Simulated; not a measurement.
This script for energies of removing a hydrogen of C2H5BFN, SMILES C=NCBF with the DFT code, driven from Python holds a mistake.

`bde_c2h5bfn.py`
```python
# -*- coding: utf-8 -*-
import dft as az

CUTOFF_EV = "def2-SVPD"
FUNCTIONAL = "B3LYP"


def energy_of(molecule, charge=0, unpaired=0):
    calc = molecule.calculation().basis(CUTOFF_EV).functional(FUNCTIONAL)
    if charge:
        calc = calc.charge(charge)
    if unpaired:
        calc = calc.spin("collinear", total=unpaired)
    report = calc.run(threads=1).report
    if report["published_state_doubts"]:
        print("  doubts:", report["published_state_doubts"])
    return report["free_energy_ev"]

def without(molecule, index):
    rest = az.Crystal.molecule()
    for i, site in enumerate(molecule.cartesian_sites):
        if i != index:
            rest = rest.atom(site.symbol, site.position_ang)
    return rest


def main():
    geometry = (
        az.Crystal.molecule()
        .atom("C", (-0.4182, 1.2356, 1.3976))
        .atom("N", (-0.4056, 0.7817, 0.2008))
        .atom("C", (0.2078, -0.4796, -0.0744))
        .atom("B", (0.227, -0.8025, -1.6147))
        .atom("F", (0.7321, -2.0437, -2.1354))
        .atom("H", (-0.9581, 2.2501, 1.541))
        .atom("H", (-0.0096, 0.7621, 2.2413))
        .atom("H", (1.3489, -0.4156, 0.2296))
        .atom("H", (-0.2624, -1.2726, 0.5511))
        .atom("H", (-0.3789, -0.0667, -2.3338))
    )

    whole = energy_of(geometry, 0)
    hydrogen = energy_of(az.Crystal.molecule().atom("H", (0, 0, 0)), 0, 1)
    print(f"E(molecule) = {whole:.5f} eV, E(H) = {hydrogen:.5f} eV")
    for index in [6, 8, 9]:
        radical = energy_of(without(geometry, index), 0, 1)
        print(f"H{index}: homolysis {23.060548 * (radical + hydrogen - whole):.1f} kcal/mol")
        anion = energy_of(without(geometry, index), -1)
        print(f"H{index}: loss of a proton {23.060548 * (anion - whole):.1f} kcal/mol")


if __name__ == "__main__":
    main()
```

Output of `python bde_c2h5bfn.py`:
```text
Traceback (most recent call last):
  File "bde_c2h5bfn.py", line 53, in <module>
    main()
    ~~~~^^
  File "bde_c2h5bfn.py", line 42, in main
    whole = energy_of(geometry, 0)
  File "bde_c2h5bfn.py", line 9, in energy_of
    calc = molecule.calculation().basis(CUTOFF_EV).functional(FUNCTIONAL)
           ~~~~~~~~~~~~~~~~~~~~~~~~~~~~^^^^^^^^^^^
  ...
dft.errors.InputError: .basis: cutoff (an energy: a number in eV, or e.g. 30 * az.Ry) is a number, got 'def2-SVPD'
```
(Library frames cut from the traceback.)

Find the fault and give the corrected script.

The fault: the basis name must go under gaussian=. The correction:

```diff
--- before
+++ after
@@ -3,3 +3,3 @@
 
-CUTOFF_EV = "def2-SVPD"
+BASIS_SET = "def2-SVPD"
 FUNCTIONAL = "B3LYP"
@@ -8,3 +8,3 @@
 def energy_of(molecule, charge=0, unpaired=0):
-    calc = molecule.calculation().basis(CUTOFF_EV).functional(FUNCTIONAL)
+    calc = molecule.calculation().basis(gaussian=BASIS_SET).functional(FUNCTIONAL)
     if charge:
```

The mended script runs so:

```console
$ python bde_c2h5bfn.py
E(molecule) = -7033.84530 eV, E(H) = -13.63995 eV
H6: homolysis 102.3 kcal/mol
H6: loss of a proton 399.1 kcal/mol
H8: homolysis 99.2 kcal/mol
H8: loss of a proton 370.6 kcal/mol
H9: homolysis 108.3 kcal/mol
H9: loss of a proton 417.0 kcal/mol
```

Caveats:
- Total energies depend on the basis set; only differences at equal settings carry meaning.
- The geometry is a force-field or estimated start, not a minimum of this method, and the basis set is short of its limit. All parts are taken at fixed geometry, without zero-point energy.
- b3lyp holds the VWN-RPA fit, as in Gaussian; the form of ORCA and Turbomole is b3lyp5.
- Run time: 36 s on 1 thread of Arm Neoverse V2 (shared host), peak memory 0.37 GiB.
